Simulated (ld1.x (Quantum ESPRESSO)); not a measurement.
# Er: generating and testing a TM potential

Task: generate the file, and judge it by its errors in other configurations, its logarithmic derivatives, its ghosts and its cutoff.

Method: ld1.x (Quantum ESPRESSO) 7.5, PBE, scalar-relativistic.

## 1. Starting point

The settings as typed:

| Property | Result |
| --- | --- |
| element | erbium (Er, Z = 68) |
| type | norm-conserving Troullier–Martins (Kleinman–Bylander form) |
| frozen core | [Xe] |
| valence charge | 14 |
| reference configuration | 4f12 5d0 6s2 6p0 |
| partial waves | 6p (bound, empty): rc 4.20 bohr; 5d (bound, empty): rc 3.30 bohr; 4f (bound): rc 0.60 bohr; 6s (bound): rc 2.55 bohr |
| local potential | the s channel |
| core correction | a·sin(br)/r model core inside 0.30 bohr |

An earlier all-electron run gives the scale for the radii.

All-electron outer shells of the reference configuration (PBE, scalar-relativistic, ld1.x):

```json
{"shell": "5s", "level (eV)": "-51.86", "outermost node (bohr)": "0.60", "outermost maximum (bohr)": "1.11"}
{"shell": "5p", "level (eV)": "-26.38", "outermost node (bohr)": "0.65", "outermost maximum (bohr)": "1.28"}
{"shell": "6s", "level (eV)": "-3.83", "outermost node (bohr)": "1.52", "outermost maximum (bohr)": "3.38"}
{"shell": "4f", "level (eV)": "-3.13", "outermost node (bohr)": "–", "outermost maximum (bohr)": "0.51"}
{"shell": "6p", "level (eV)": "-1.13", "outermost node (bohr)": "1.87", "outermost maximum (bohr)": "4.74"}
{"shell": "5d", "level (eV)": "-0.91", "outermost node (bohr)": "0.73", "outermost maximum (bohr)": "2.10"}
```

## 2. Generation

Er.in reads:

```
 &input
   title='Er', zed=68., rel=1, dft='PBE', iswitch=3,
   config='[Xe] 4f12 5d0 6s2 6p0',
   nld=4, rlderiv=4.55, eminld=-2.0, emaxld=5.0, deld=0.02
 /
 &inputp
   pseudotype=2, tm=.true., lloc=0,
   nlcc=.true., rcore=0.30,
   file_pseudopw='Er.UPF', file_wfcaegen='ae.wfc', file_wfcncgen='nc.wfc', file_beta='beta', file_chi='chi'
 /
4
6P  2  1   0.00   0.00  4.20  4.20  0.0
5D  3  2   0.00   0.00  3.30  3.30  0.0
4F  4  3  12.00   0.00  0.60  0.60  0.0
6S  1  0   2.00   0.00  2.55  2.55  0.0
 &test
   configts(1)='4f12 5d0 6s2 6p0'
 /
```

On the command line:

```bash
$ ld1.x < Er.in > Er.out
```

The output, Er.out (without the banner and most projector matrices):

```text
     Program LD1 v.7.5
     --------------------------- All-electron run ----------------------------

     Er
     scalar relativistic calculation

     atomic number is 68.00
     dft =PBE   lsd =0 sic =0 latt =0  beta=0.20 tr2=1.0E-14
     Exchange-correlation= PBE
                           (   1   4   3   4   0   0   0)
     mesh =1267 r(mesh) = 100.03222 a.u. xmin = -7.00 dx = 0.01250
     1 Ry =  13.60569312 eV, c = 137.03599908

     n l     nl                  e(Ry)          e(Ha)          e(eV)
     1 0     1S 1( 2.00)     -4217.1390     -2108.5695    -57377.0984
     2 0     2S 1( 2.00)      -708.4555      -354.2277     -9639.0275
     2 1     2P 1( 6.00)      -626.5417      -313.2708     -8524.5339
     3 0     3S 1( 2.00)      -158.7371       -79.3686     -2159.7284
     3 1     3P 1( 6.00)      -133.8243       -66.9122     -1820.7729
     4 0     4S 1( 2.00)       -31.3107       -15.6554      -426.0042
     4 1     4P 1( 6.00)       -23.1195       -11.5597      -314.5563
     3 2     3D 1(10.00)      -102.6649       -51.3324     -1396.8267
     5 0     5S 1( 2.00)        -3.8116        -1.9058       -51.8596
     5 1     5P 1( 6.00)        -1.9391        -0.9695       -26.3823
     4 2     4D 1(10.00)       -12.1529        -6.0764      -165.3484
     4 3     4F 1(12.00)        -0.2304        -0.1152        -3.1351
     5 2     5D 1( 0.00)        -0.0672        -0.0336        -0.9139
     6 0     6S 1( 2.00)        -0.2816        -0.1408        -3.8307
     6 1     6P 1( 0.00)        -0.0833        -0.0416        -1.1331

     final scf error:  7.5E-15 reached in  36 iterations

     Etot =  -26172.745710 Ry,  -13086.372855 Ha, -356098.346315 eV

     Ekin =   28379.594836 Ry,   14189.797418 Ha,  386124.058287 eV
     Encl =  -64237.700355 Ry,  -32118.850178 Ha, -873998.437961 eV
     Eh   =   10240.621545 Ry,    5120.310772 Ha,  139330.754124 eV
     Exc  =    -555.261735 Ry,    -277.630867 Ha,   -7554.720765 eV

     normalization and overlap integrals

     s(1S/1S) =  1.000000  <r> =   0.0204  <r2> =    0.0006  r(max) =   0.0128
     s(2S/2S) =  1.000000  <r> =   0.0865  <r2> =    0.0088  r(max) =   0.0728
     s(2P/2P) =  1.000000  <r> =   0.0767  <r2> =    0.0072  r(max) =   0.0596
     s(3S/3S) =  1.000000  <r> =   0.2253  <r2> =    0.0580  r(max) =   0.2081
     s(3P/3P) =  1.000000  <r> =   0.2245  <r2> =    0.0584  r(max) =   0.2030
     s(4S/4S) =  1.000000  <r> =   0.5081  <r2> =    0.2915  r(max) =   0.4750
     s(4P/4P) =  1.000000  <r> =   0.5390  <r2> =    0.3307  r(max) =   0.4931
     s(3D/3D) =  1.000000  <r> =   0.2038  <r2> =    0.0487  r(max) =   0.1662
     s(5S/5S) =  1.000000  <r> =   1.2532  <r2> =    1.7706  r(max) =   1.1113
     s(5P/5P) =  1.000000  <r> =   1.4970  <r2> =    2.5602  r(max) =   1.2751
     s(4D/4D) =  1.000000  <r> =   0.5837  <r2> =    0.3958  r(max) =   0.5120
     s(4F/4F) =  1.000000  <r> =   0.8327  <r2> =    0.9773  r(max) =   0.5120
     s(5D/5D) =  1.000000  <r> =   3.6848  <r2> =   17.9426  r(max) =   2.1022
     s(6S/6S) =  1.000000  <r> =   4.0183  <r2> =   18.4506  r(max) =   3.3804
     s(6P/6P) =  1.000000  <r> =   5.8984  <r2> =   40.3831  r(max) =   4.7374

     ------------------------ End of All-electron run ------------------------

     --------------------- Generating NC pseudopotential ---------------------

      Generating local pot.: lloc=0, matching radius rcloc =   2.5500

      Computing core charge for nlcc:

       r > 0.30 : true rho core
       r < 0.30 : rho core = a sin(br)/r    a= 220.75  b=   7.96

      Integrated core pseudo-charge :  35.46

      Wfc   6P  rcut= 4.181  Using Troullier-Martins method

      Wfc   5D  rcut= 3.338  Using Troullier-Martins method

      Wfc   4F  rcut= 0.595  Using Troullier-Martins method

     ------------------- End of pseudopotential generation -------------------

     [... the all-electron block is printed once more ...]


     Computing logarithmic derivative in   4.53471
     Computing logarithmic derivative in   4.53471
     Computing the partial wave expansion
       no projector for channel:   0
     R is outside the sphere for l=    1 j= 0.00
     R is outside the sphere for l=    2 j= 0.00
     R is outside the sphere for l=    3 j= 0.00

     ---------------------- Testing the pseudopotential ----------------------

     Er
     scalar relativistic calculation

     atomic number is 68.00   valence charge is 14.00
     dft =PBE   lsd =0 sic =0 latt =0  beta=0.20 tr2=1.0E-14
     mesh =1267 r(mesh) = 100.03222 xmin = -7.00 dx = 0.01250

     n l     nl             e AE (Ry)        e PS (Ry)    De AE-PS (Ry)
     4 3     4F   1(12.00)       -0.23043       -0.22842       -0.00200
     3 2     5D   1( 0.00)       -0.06717       -0.06717       -0.00000
     1 0     6S   1( 2.00)       -0.28155       -0.28155       -0.00000
     2 1     6P   1( 0.00)       -0.08328       -0.08328        0.00000

     eps = 4.7E-15  iter = 47

     Etot =  -26172.745710 Ry,  -13086.372855 Ha, -356098.346315 eV
     Etotps =  -312.843591 Ry,    -156.421796 Ha,   -4256.453895 eV

     Ekin =     543.580823 Ry,     271.790412 Ha,    7395.793866 eV
     Encl =    -322.225988 Ry,    -161.112994 Ha,   -4384.107909 eV
     Ehrt =     179.730430 Ry,      89.865215 Ha,    2445.357077 eV
     Ecxc =    -178.061326 Ry,     -89.030663 Ha,   -2422.647760 eV
     (Ecc =    -132.279352 Ry,     -66.139676 Ha,   -1799.752275 eV)
     Epseu=    -535.867530 Ry,    -267.933765 Ha,   -7290.849170 eV

     ---------------------- End of pseudopotential test ----------------------
```

It took 3.4 s on 1 thread of Neoverse-V2, shared host. This counts the later configuration tests of the new file too.

All-electron and pseudo partial waves u(r) = r·R(r), from the program's wave files:

```tsv
r (bohr)	6s AE	6s PS
0.210	-0.0702	0.0315
0.420	0.1473	0.0612
0.630	-0.0473	0.0875
0.840	-0.2188	0.1098
1.050	-0.2397	0.1294
1.260	-0.1576	0.1498
1.470	-0.0308	0.1760
1.680	0.1032	0.2139
1.890	0.2250	0.2678
2.100	0.3269	0.3361
2.310	0.4071	0.4077
2.520	0.4672	0.4672
2.730	0.5096	0.5096
2.940	0.5371	0.5371
3.150	0.5523	0.5523
3.360	0.5573	0.5573
3.570	0.5539	0.5539
3.780	0.5438	0.5438
3.990	0.5281	0.5281
4.200	0.5083	0.5083
4.410	0.4854	0.4854
4.620	0.4604	0.4604
4.830	0.4340	0.4340
5.040	0.4071	0.4071
5.250	0.3802	0.3802
5.460	0.3538	0.3538
```

(Continued in part 2 of 2.)
